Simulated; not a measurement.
# YCo7: melt and quench

This session takes YCo7 and sets out to follow a random packing through a hot liquid and a fast quench, and see what structure it leaves.

Program: an electronic-structure code. Level of theory: DFT PBE, scalar-relativistic, plane waves, PAW. These are calculated values, not measurements.

### Step 1. Starting point

The cell holds 16 atoms (Co14Y2): a = 5.958 Å, b = 5.951 Å, c = 6.282 Å, α = 89.15°, β = 91.87°, γ = 89.24°.

It is the last frame of an earlier stage of the same melt, run at 2570 K.

Structure file:

```
Co Y
1.0
     5.95703    0.03988   -0.09982
     0.03988    5.95069    0.04542
    -0.09982    0.04542    6.28073
Co Y
14 2
Direct
  0.72223 0.25894 0.37573
  0.84086 0.37234 0.99294
  0.89367 0.93072 0.23608
  0.58251 0.68922 0.93863
  0.62133 0.76776 0.46808
  0.54956 0.43723 0.65423
  0.23982 0.79537 0.42712
  0.40668 0.54778 0.23466
  0.06827 0.30959 0.23034
  0.20982 0.40216 0.79017
  0.96187 0.53015 0.48274
  0.50833 0.03683 0.69066
  0.31322 0.22171 0.44657
  0.13164 0.67109 0.04126
  0.40777 0.10663 0.05447
  0.94036 0.00242 0.74732
```

### Step 2. The last frame at 2570 K on a finer mesh

The electrons keep the Fermi-Dirac width of that temperature.

The input, input.yaml:

```yaml
crystal:
  lattice:
    - [5.957029, 0.039877, -0.099824]
    - [0.039877, 5.950687, 0.045417]
    - [-0.099824, 0.045417, 6.28073]
  atoms:
    - { symbol: Co, position: [0.7222324658, 0.2589396625, 0.3757251652] }
    - { symbol: Co, position: [0.8408632081, 0.37234005, 0.9929354042] }
    - { symbol: Co, position: [0.8936665351, 0.930722513, 0.2360799625] }
    - { symbol: Co, position: [0.582513934, 0.6892163941, 0.9386256382] }
    - { symbol: Co, position: [0.621330537, 0.7677637264, 0.468077788] }
    - { symbol: Co, position: [0.5495572259, 0.4372330436, 0.6542301094] }
    - { symbol: Co, position: [0.2398218382, 0.7953691515, 0.4271208065] }
    - { symbol: Co, position: [0.4066777997, 0.5477797086, 0.234658567] }
    - { symbol: Co, position: [0.068266358, 0.3095863346, 0.2303364847] }
    - { symbol: Co, position: [0.2098165921, 0.4021616926, 0.7901652155] }
    - { symbol: Co, position: [0.9618722536, 0.5301495328, 0.4827359724] }
    - { symbol: Co, position: [0.5083253646, 0.0368333446, 0.6906621734] }
    - { symbol: Co, position: [0.3132196144, 0.2217112419, 0.4465664375] }
    - { symbol: Co, position: [0.1316368503, 0.6710948624, 0.0412632986] }
    - { symbol: "Y", position: [0.4077696981, 0.1066323776, 0.0544732957] }
    - { symbol: "Y", position: [0.9403648634, 0.0024180726, 0.7473156896] }
basis:
  ecutwfc: 420
kpoints:
  mp_grid: { grid: [4, 4, 4] }
hamiltonian:
  xc: pbe
scf:
  occupations: { method: fermi_dirac, width: 0.2215 }
output:
  forces: true
  stress: true
  eigenvalues: true
  populations: true
```

Run with:

```
> dft run input.yaml --threads 2 --pin off --max-ram 5120MiB --backend cpu --events-out ev --progress --plain --runs-dir out
```

Log, cut to the lines that bear on the results:

```text
Warning: RAYON_NUM_THREADS=2 ignored (pool sized by the plan → 2); use --threads N
band count auto-derived: 161 (N_el = 260.0; filled up to band 130; 156 by the electrons, moments and atoms)
[...]
Pseudopotentials: kind: paw
Pseudopotential: Co, paw, valence charge 17, recommended cutoff 420 eV (normal), Co.paw
Pseudopotential: Y, paw, valence charge 11, recommended cutoff 420 eV (normal), Y.paw
Functional definition: PBE
[...]
Crystal: 16 atoms, lattice volume = 222.560 Å³
Basis set: ecut = 420 eV, 4335 PW (Γ), exchange–correlation on 80×80×90 points (8 copies of the dense FFT grid, shifted against one another)
Bands: 161, of which v1, the nominal top of the filled ones, is band 130 counted from 1 (129 counted from 0)
[...]
  atom   8  Co     2.10592223    -1.23720321     0.36084896
[...]
--- Stress (GPa, compression-positive) ---
        3.219961      -4.425689       4.227898
       -4.425689      -3.671068       3.895058
        4.227898       3.895058       3.300382
  P = ⅓ Tr σ = 0.9498 GPa (9.498 kbar)
--- Band table (eV; the first three rows and the last of 36) ---
[...]
--- Löwdin populations: 16 sites ---
  site symbol       q [e]
     0     Co     16.7958
     1     Co     16.7762
     2     Co     16.7542
     3     Co     16.7782
     4     Co     16.7897
     5     Co     16.7902
     6     Co     16.7763
     7     Co     16.7715
     8     Co     16.7948
     9     Co     16.7913
    10     Co     16.7639
    11     Co     16.8143
    12     Co     16.7921
    13     Co     16.8003
    14      Y     11.2940
    15      Y     11.0935
  spilling = 0.010091 (of n_electrons = 260.000000)
```

It took 2.3 min on 2 threads of Arm Neoverse V1, shared host; peak memory 1.2 GiB.

Per atom:

```csv
atom,Löwdin electrons
Co1,16.80
Co2,16.78
Co3,16.75
Co4,16.78
Co5,16.79
Co6,16.79
Co7,16.78
Co8,16.77
Co9,16.79
Co10,16.79
Co11,16.76
Co12,16.81
Co13,16.79
Co14,16.80
Y15,11.29
Y16,11.09
```

The Löwdin counts miss 2.62 of the 260 electrons, which the atomic orbitals do not span, so they are no charges.

Static pressure 0.9 GPa (no kinetic part), largest force 3.31 eV/Å, gap on the mesh none (metal).

Neighbours within 1.3 times the sum of the covalent radii:

```csv
atom → neighbour,mean count,mean length (Å),spread (Å)
Co → Co,9.00,2.59,0.33
Co → Y,2.79,3.24,0.43
Y → Co,19.50,3.24,0.43
Y → Y,2.00,3.61,0.21
```

Coordination numbers: Co 11-fold × 5, 12-fold × 7, 13-fold × 2; Y 21-fold × 1, 22-fold × 1.

### Step 3. Langevin stage at 1850 K

One k point, a Fermi-Dirac width of 0.159 eV and a fixed cell.

input.yaml, as its differences from that of step 2:

```diff
@@ -22,6 +22,8 @@
     - { symbol: "Y", position: [0.9403648634, 0.0024180726, 0.7473156896] }
+  symmetry: { detect: false }
 basis:
   ecutwfc: 420
+  xc_grid: 1
 kpoints:
-  mp_grid: { grid: [4, 4, 4] }
+  mp_grid: { grid: [1, 1, 1], shift: [0.25, 0.25, 0.25] }
 hamiltonian:
@@ -29,3 +31,5 @@
 scf:
-  occupations: { method: fermi_dirac, width: 0.2215 }
+  occupations: { method: fermi_dirac, width: 0.1594 }
+  lower_state_search: "off"
+  convergence: { dr2_threshold: 1.0e-05 }
 output:
@@ -33,3 +37,9 @@
   stress: true
-  eigenvalues: true
-  populations: true
+md:
+  timestep: 3.0
+  n_steps: 98
+  ensemble: nvt_langevin
+  friction: 0.03
+  temperature: 1850.0
+  initial_velocities: maxwell_boltzmann
+  seed: 28309
```

Run with:

```
> dft run input.yaml --threads 2 --pin off --max-ram 5120MiB --backend cpu --events-out ev --progress --plain --runs-dir out
```

Log, cut to the lines that bear on the results:

```text
Warning: scf.convergence.dr2_threshold = 1e-5 eV is looser than this run's default, which is 1e-7 eV or tighter. The error in the forces grows as the threshold's square root, so leave the key out unless less accurate forces are enough
Warning: output.stress: scf.convergence.dr2_threshold = 1e-5 eV is looser than the 1.6e-9 eV advised for a printed stress (1e-10 eV for each atom of the cell: 16). What an SCF threshold leaves in a stress goes as its square root, and in the free energy as the threshold itself, and one [...]
Warning: RAYON_NUM_THREADS=2 ignored (pool sized by the plan → 2); use --threads N
band count auto-derived: 160 (N_el = 260.0; filled up to band 130; 156 by the electrons, moments and atoms)
[...]
md step    12: t =    36.00 fs  T =  1522.2 K  F+E_penalty+E_count = -79455.59373384 eV  E_kin = 3.148116 eV  P_inst = 0.6291 GPa  (5 SCF iters)
[...]
md step    18: t =    54.00 fs  T =  1445.2 K  F+E_penalty+E_count = -79455.78628968 eV  E_kin = 2.988964 eV  P_inst = -0.0573 GPa  (6 SCF iters)
[...]
md step    24: t =    72.00 fs  T =  1674.8 K  F+E_penalty+E_count = -79455.53276696 eV  E_kin = 3.463777 eV  P_inst = 2.1917 GPa  (5 SCF iters)
md step    25: t =    75.00 fs  T =  1612.2 K  F+E_penalty+E_count = -79455.41276355 eV  E_kin = 3.334307 eV  P_inst = 2.6333 GPa  (5 SCF iters)
md step    26: t =    78.00 fs  T =  1546.1 K  F+E_penalty+E_count = -79455.33780045 eV  E_kin = 3.197502 eV  P_inst = 2.9202 GPa  (6 SCF iters)
```

### Step 4. More of the same log: Langevin dynamics at 1850 K from the last frame before

The log, continued, cut to the lines that bear on the results:

```text
md step    27: t =    81.00 fs  T =  1762.4 K  F+E_penalty+E_count = -79455.29606433 eV  E_kin = 3.644934 eV  P_inst = 3.3352 GPa  (5 SCF iters)
[...]
md step    45: t =   135.00 fs  T =  1728.9 K  F+E_penalty+E_count = -79454.53334404 eV  E_kin = 3.575734 eV  P_inst = 3.9017 GPa  (5 SCF iters)
[...]
md step    63: t =   189.00 fs  T =  2189.7 K  F+E_penalty+E_count = -79456.00372124 eV  E_kin = 4.528676 eV  P_inst = 2.7356 GPa  (5 SCF iters)
[...]
  atom   7  Co    -1.44056439     0.23462526     0.96811774
  atom   8  Co     1.30520966    -1.52281502    -1.70282653
[...]
--- Stress (GPa, compression-positive) ---
       -1.503774      -3.566057      -0.264320
       -3.566040       0.511042       6.335693
       -0.264338       6.335708       0.554273
  P = ⅓ Tr σ = -0.1462 GPa (-1.462 kbar)
--- MD trajectory: 98 steps, t = 0.0 → 294.0 fs ---
  final state: T = 2055.4 K   F+E_penalty+E_count = -79456.87704757 eV   E_kin = 4.250826 eV
```

Run time: 4.7 min. Hardware: 2 threads of Arm Neoverse V1, shared host; peak memory 0.5 GiB.

### Step 5. Frames and traces

One step in 4; energies are changes from step 0; msd is the mean square displacement from the start, the centre of mass held:

```csv
time (fs),T (K),potential energy change (meV/atom),pressure (GPa),msd Co (Å²),msd Y (Å²)
0.0,1734,0.0,1.6,0.000,0.000
12.0,1690,13.8,2.6,0.010,0.005
24.0,1989,0.8,2.6,0.037,0.015
36.0,1522,-31.6,0.6,0.069,0.028
48.0,1639,-43.0,0.0,0.102,0.038
60.0,1697,-44.0,0.5,0.132,0.042
72.0,1675,-27.8,2.2,0.156,0.043
84.0,1938,-9.1,3.7,0.176,0.046
96.0,1754,4.8,3.9,0.201,0.053
108.0,1925,-24.7,2.1,0.236,0.060
120.0,1709,-32.3,1.0,0.280,0.077
132.0,2145,13.2,3.4,0.334,0.117
144.0,1393,93.7,6.1,0.384,0.146
156.0,1801,62.1,5.7,0.414,0.151
168.0,2184,-25.0,3.5,0.412,0.139
180.0,2169,-68.0,2.5,0.412,0.112
192.0,2231,-47.8,2.9,0.423,0.115
204.0,1869,1.7,3.4,0.420,0.138
216.0,2028,-15.0,3.2,0.410,0.161
228.0,2345,-66.8,1.9,0.398,0.202
240.0,2435,-96.6,0.7,0.397,0.254
252.0,2188,-91.1,1.3,0.395,0.325
264.0,1999,-74.8,3.0,0.420,0.392
276.0,1941,-67.9,3.6,0.466,0.416
288.0,1940,-98.7,2.3,0.508,0.446
294.0,2055,-111.8,1.9,0.533,0.468
```

time (fs), T (K) and a bar:
```
      0.0       1734 ###########
     12.0       1690 #########
     27.0       1636 #######
     39.0       1797 #############
     51.0       1683 #########
     63.0       1829 ##############
     78.0       1546 ####
     90.0       1799 #############
    102.0       2058 ######################
    114.0       2166 ##########################
    129.0       1983 ####################
    141.0       1431 
    153.0       1745 ###########
    165.0       2217 ############################
    180.0       2169 ##########################
    192.0       2231 #############################
    204.0       1869 ################
    216.0       2028 #####################
    231.0       2192 ###########################
    243.0       2268 ##############################
    255.0       2026 #####################
    267.0       1961 ###################
    282.0       2005 #####################
    294.0       2055 ######################
```

Pair distribution over the second half of the run:

```csv
r (Å),g Co–Co,g Co–Y
0.68,0.00,0.00
0.84,0.00,0.00
1.00,0.00,0.00
1.16,0.00,0.00
1.32,0.00,0.00
1.48,0.00,0.00
1.64,0.00,0.00
1.80,0.05,0.00
1.96,0.39,0.00
2.12,1.49,0.00
2.28,2.68,0.05
2.44,2.56,0.49
2.60,1.94,1.03
2.76,1.20,2.05
2.92,0.61,3.29
```

First peaks of g(r) (not always the tallest), and, where a minimum follows, the mean number of second-named atoms round a first-named one up to the next minimum:

```csv
pair,peak (Å),height,minimum (Å),neighbours
Co–Co,2.36,2.8,-,-
```

### Step 6. Positions and forces

Extended XYZ, with forces in eV/Å:

```xyz
16
Lattice="5.957 0.040 -0.100 0.040 5.951 0.045 -0.100 0.045 6.281" Properties=species:S:1:pos:R:3:forces:R:3 pbc="T T T" time_fs=48.0 T=1639 dE=-0.6881
Co    4.260    1.467    2.279    0.295    0.446    0.622
Co    4.763    2.534    5.931   -0.110    0.781    0.029
Co    5.381    5.588    1.505    0.055   -0.028   -0.565
Co    3.212    4.355    5.715    0.028   -0.862   -0.435
Co    3.974    4.514    3.117   -1.433    0.544   -0.628
Co    3.281    2.620    4.213   -0.105   -1.319   -0.782
Co    1.386    4.850    2.622    1.844    0.300   -0.491
Co    3.053    3.269    1.451   -0.742    0.222   -0.105
Co    0.440    2.185    1.264   -0.187   -0.827   -0.501
Co    1.145    2.409    5.015   -0.773    0.862    0.651
Co    5.940    3.445    3.032   -0.762   -1.688    0.787
Co    2.596    0.105    4.223    1.871   -0.886    0.013
Co    1.530    1.331    2.972   -0.582    1.844   -1.347
Co    0.945    4.199    0.417    0.434   -0.517   -0.124
Y     2.508    0.625    0.385    0.594    0.176    1.400
Y     5.664   -0.088    4.485   -0.428    0.954    1.478
16
Lattice="5.957 0.040 -0.100 0.040 5.951 0.045 -0.100 0.045 6.281" Properties=species:S:1:pos:R:3:forces:R:3 pbc="T T T" time_fs=99.0 T=1861 dE=0.0225
Co    4.281    1.579    2.449   -2.093   -2.648    1.967
Co    4.882    2.587    5.648   -3.169    0.938    0.828
Co    5.327    5.406    1.405    0.079    0.375    0.820
Co    3.189    4.221    5.544   -0.398   -1.087    0.110
Co    3.897    4.270    3.080   -0.835    1.102    1.267
Co    3.068    2.199    4.176    0.393    1.543    0.992
Co    1.675    5.035    2.444   -0.896   -0.850    0.637
Co    3.136    3.141    1.484   -1.556    0.901   -1.828
Co   -0.149    1.985    1.441    2.636    0.011   -3.176
Co    0.799    2.497    5.171    3.335    0.197   -1.383
Co    5.872    3.446    3.078    1.452    0.428    0.058
Co    2.716    0.024    4.214    0.387   -0.555   -1.388
Co    1.254    1.407    3.074    0.232   -0.285   -0.103
Co    0.849    4.064    0.438    0.882   -0.660    0.853
Y     2.584    0.508    0.465    0.019    0.864    0.753
Y     5.639   -0.048    4.776   -0.467   -0.273   -0.406
16
Lattice="5.957 0.040 -0.100 0.040 5.951 0.045 -0.100 0.045 6.281" Properties=species:S:1:pos:R:3:forces:R:3 pbc="T T T" time_fs=147.0 T=1515 dE=1.5604
Co    3.996    1.348    2.971    4.806   -1.480   -4.630
Co    4.649    2.721    5.438    4.114   -0.677    0.205
Co    5.517    5.485    1.547    0.164   -0.279    1.290
Co    3.150    3.989    5.621   -1.874    2.716   -0.572
Co    3.980    4.220    3.134    1.392   -1.280   -0.639
Co    2.880    2.216    4.177   -0.949    1.390    0.013
Co    2.005    5.066    2.387   -3.341   -1.491   -0.915
Co    3.060    3.245    1.324   -0.234   -0.792    0.782
Co   -0.169    1.698    1.112   -0.821    0.608   -0.270
Co    1.307    2.608    5.233   -3.809   -0.486    1.548
Co    6.103    3.578    3.239    0.431    0.050   -0.533
Co    2.843   -0.220    4.032   -0.868    1.956    2.780
Co    0.845    1.413    3.089    0.284   -1.192    0.163
Co    0.843    3.993    0.409    0.149   -0.076    2.085
Y     2.648    0.462    0.421    0.618    1.137    0.411
Y     5.575   -0.043    5.130   -0.062   -0.105   -1.719
16
Lattice="5.957 0.040 -0.100 0.040 5.951 0.045 -0.100 0.045 6.281" Properties=species:S:1:pos:R:3:forces:R:3 pbc="T T T" time_fs=195.0 T=2337 dE=-0.5313
Co    4.382    0.894    2.799   -1.739    2.170    1.230
Co    4.883    2.635    5.426   -1.446    1.062   -1.451
Co    5.362    5.546    1.579    1.926   -2.126   -0.456
Co    3.056    4.058    5.681   -0.209   -0.702   -0.435
Co    3.939    4.148    3.284    1.025    0.627   -0.370
Co    2.656    2.408    3.643    0.556   -0.740    1.161
Co    1.670    4.744    2.641    3.036    2.894    0.211
Co    2.987    3.010    1.418    0.639    1.068    0.306
Co   -0.052    1.667    0.942   -0.148   -0.195    1.333
Co    1.158    2.688    5.432    0.738   -1.493   -2.304
Co    6.239    3.597    3.114   -3.518   -2.970    0.970
Co    2.806   -0.148    4.353   -1.040    1.879   -1.446
Co    0.732    1.277    3.210    0.347   -0.682   -0.516
Co    0.931    3.880    0.759   -1.064    0.919    0.801
Y     2.700    0.630    0.643   -0.387   -0.813    0.057
Y     5.504   -0.149    4.959    1.287   -0.898    0.908
16
Lattice="5.957 0.040 -0.100 0.040 5.951 0.045 -0.100 0.045 6.281" Properties=species:S:1:pos:R:3:forces:R:3 pbc="T T T" time_fs=246.0 T=2339 dE=-1.5693
Co    4.264    0.931    2.985    1.718    0.830   -0.622
Co    4.981    2.895    5.434   -0.756    0.070   -0.353
Co    5.405    5.223    1.626   -0.510    1.568    1.335
Co    3.016    4.003    5.606   -0.692    0.295   -0.267
Co    3.971    4.041    3.279    0.634    1.415   -0.055
Co    2.660    2.415    3.871   -0.264    0.315   -0.020
Co    1.726    4.845    2.817    0.932   -1.215    0.870
Co    2.754    2.949    1.396    1.252    1.034    1.143
Co   -0.140    1.683    1.329   -0.311   -0.010   -0.628
Co    1.185    2.395    5.582    0.557    0.288   -0.411
Co    6.086    3.257    3.174    0.351   -0.979    0.633
Co    2.929    0.213    4.450   -0.594   -1.686   -0.068
Co    1.052    0.868    3.140   -0.753    1.796   -0.684
Co    0.794    3.759    1.093   -0.416   -1.015   -2.086
Y     2.956    0.638    0.655    0.156   -1.328    0.808
Y     6.007   -0.094    5.098   -1.303   -1.378    0.406
16
Lattice="5.957 0.040 -0.100 0.040 5.951 0.045 -0.100 0.045 6.281" Properties=species:S:1:pos:R:3:forces:R:3 pbc="T T T" time_fs=294.0 T=2055 dE=-1.7892
Co    4.611    1.072    3.057   -0.081    0.571    0.464
Co    4.849    3.154    5.414    0.215   -0.866   -0.138
Co    5.458    5.147    1.711   -0.191    0.057    1.271
Co    2.795    4.075    5.580    0.234   -1.092    1.215
Co    4.005    4.156    3.308    1.662   -0.383    0.279
Co    2.739    2.212    4.084    0.806   -0.130   -1.102
Co    1.867    4.856    2.669   -1.441    0.235    0.968
Co    2.877    3.363    1.595    1.305   -1.523   -1.703
Co   -0.266    1.266    1.085    0.527    1.954   -0.820
Co    1.156    2.564    5.561   -0.621   -1.340   -0.411
Co    6.391    3.025    3.344   -1.168    0.987   -0.008
Co    2.987   -0.167    4.360   -0.025    2.604   -0.848
Co    1.054    0.962    2.877    0.446   -0.510    0.456
Co    0.680    3.513    1.029   -0.273   -0.228    1.249
Y     3.078    0.704    0.691   -0.196   -0.011    0.400
Y     6.209   -0.296    5.208   -1.199   -0.326   -1.272
```

### Step 7. The last frame at 1850 K on a finer mesh

The electrons keep the Fermi-Dirac width of that temperature.

The input, input.yaml:

```yaml
crystal:
  lattice:
    - [5.957029, 0.039877, -0.099824]
    - [0.039877, 5.950687, 0.045417]
    - [-0.099824, 0.045417, 6.28073]
  atoms:
    - { symbol: Co, position: [0.7813025494, 0.1710911766, 0.4978785444] }
    - { symbol: Co, position: [0.8251327914, 0.5178049124, 0.871414811] }
    - { symbol: Co, position: [0.9152223633, 0.8566111383, 0.2807700648] }
    - { symbol: Co, position: [0.4796923756, 0.6747492069, 0.8911355831] }
    - { symbol: Co, position: [0.6765902657, 0.6898541744, 0.53246946] }
    - { symbol: Co, position: [0.4684116687, 0.3635439466, 0.6551237899] }
    - { symbol: Co, position: [0.3150455724, 0.8107578876, 0.4241379682] }
    - { symbol: Co, position: [0.483447643, 0.559904986, 0.2575108771] }
    - { symbol: Co, position: [0.9567816611, 0.2116784163, 0.1706056298] }
    - { symbol: Co, position: [0.2059889031, 0.4226882843, 0.8855698587] }
    - { symbol: Co, position: [0.0786563246, 0.4968808088, 0.5459904055] }
    - { symbol: Co, position: [0.513404808, 0.9631904381, 0.7026632858] }
    - { symbol: Co, position: [0.1835869636, 0.1568523309, 0.4599265975] }
    - { symbol: Co, position: [0.1129119666, 0.5884276969, 0.1614331632] }
    - { symbol: "Y", position: [0.5178291085, 0.1139118625, 0.1173975886] }
    - { symbol: "Y", position: [0.0569122792, 0.9366386403, 0.846465837] }
basis:
  ecutwfc: 420
kpoints:
  mp_grid: { grid: [4, 4, 4] }
hamiltonian:
  xc: pbe
scf:
  occupations: { method: fermi_dirac, width: 0.1594 }
output:
  forces: true
  stress: true
  eigenvalues: true
  populations: true
  write_density: true
  write_potential: true
  elf: true
  volumetric_format: npy
```

Run with:

```
> dft run input.yaml --threads 2 --pin off --max-ram 5120MiB --backend cpu --events-out ev --progress --plain --runs-dir out
```

Log, cut to the lines that bear on the results:

```text
Warning: RAYON_NUM_THREADS=2 ignored (pool sized by the plan → 2); use --threads N
band count auto-derived: 160 (N_el = 260.0; filled up to band 130; 156 by the electrons, moments and atoms)
[...]
[... 4 set-up lines as earlier in the session ...]
[...]
--- Löwdin populations: 16 sites ---
  site symbol       q [e]
     0     Co     16.8011
     1     Co     16.7885
     2     Co     16.7870
     3     Co     16.8054
     4     Co     16.7927
     5     Co     16.8168
     6     Co     16.7937
     7     Co     16.7762
     8     Co     16.8194
     9     Co     16.8162
    10     Co     16.7880
    11     Co     16.8078
    12     Co     16.7868
    13     Co     16.8154
    14      Y     11.1029
    15      Y     11.0434
  spilling = 0.010226 (of n_electrons = 260.000000)
```

Wall time 2.8 min (2 threads of Arm Neoverse V1, shared host); peak memory 1.2 GiB.

Per atom:

```csv
atom,Löwdin electrons
Co1,16.80
Co2,16.79
Co3,16.79
Co4,16.81
Co5,16.79
Co6,16.82
Co7,16.79
Co8,16.78
Co9,16.82
Co10,16.82
Co11,16.79
Co12,16.81
Co13,16.79
Co14,16.82
Y15,11.10
Y16,11.04
```

The Löwdin counts miss 2.66 of the 260 electrons, which the atomic orbitals do not span, so they are no charges.

Density in a lattice plane of the grid's cell (edges 5.95 and 6.28 Å, at 0.057 of the third edge), which holds Co and Y.

Ten even steps from '0' (0.10 e/Å³) to '9' (42.24 e/Å³):
```
0000000000000000000000
0000000000000000000000
0000000000000000000000
0000000000000000000000
0000000000000000000000
0000000000000000000000
0000000000000000000000
0000000000242000000000
0000000001594100000000
0000000000352000000000
0000000000000000000000
0000000000000000000000
0000000000000000000000
0000000000000000000000
0000000000000000000000
0000000000001210000000
0000000000002420000000
0000000000001110000000
0000000000000000000000
0000000000000000000000
```
Columns run along the first of these edges and rows up along the second, over one cell in 22 and 20 even steps from the bottom left corner. Atoms in the plane (fractional): Co at (0.50, 0.55), Y at (0.94, 0.85).

ELF in the same plane.

Ten even steps from '0' (0.07) to '9' (0.96):
```
7511233111122332114788
8840122111112331027877
7850011111112221048854
8850011111122221038876
8620011222222321016888
4200122211111111001455
0012222101222101100000
1222122113686200110000
2211112114998410111122
1111111113797311222222
1111111211232111222222
2111111221001122211112
2211112222112222211111
2221111122211111211111
2211111012112211111101
2211332111125752121001
3211332112137863122112
2221111122114542133212
1121101123211111221000
2112222222222112200244
```
Columns run along the first of these edges and rows up along the second, over one cell in 22 and 20 even steps from the bottom left corner. Atoms in the plane (fractional): Co at (0.50, 0.55), Y at (0.94, 0.85).

Both are smooth fields of the valence electrons: close to the nuclei they are not physical.

Maxima of ELF outside the ion cores: 0.51 between the atoms, 1.4 Å from Co; 0.45 beside Co, off the lines to its neighbours, 1.5 Å from Co.

(Part 1 of 2 ends here.)
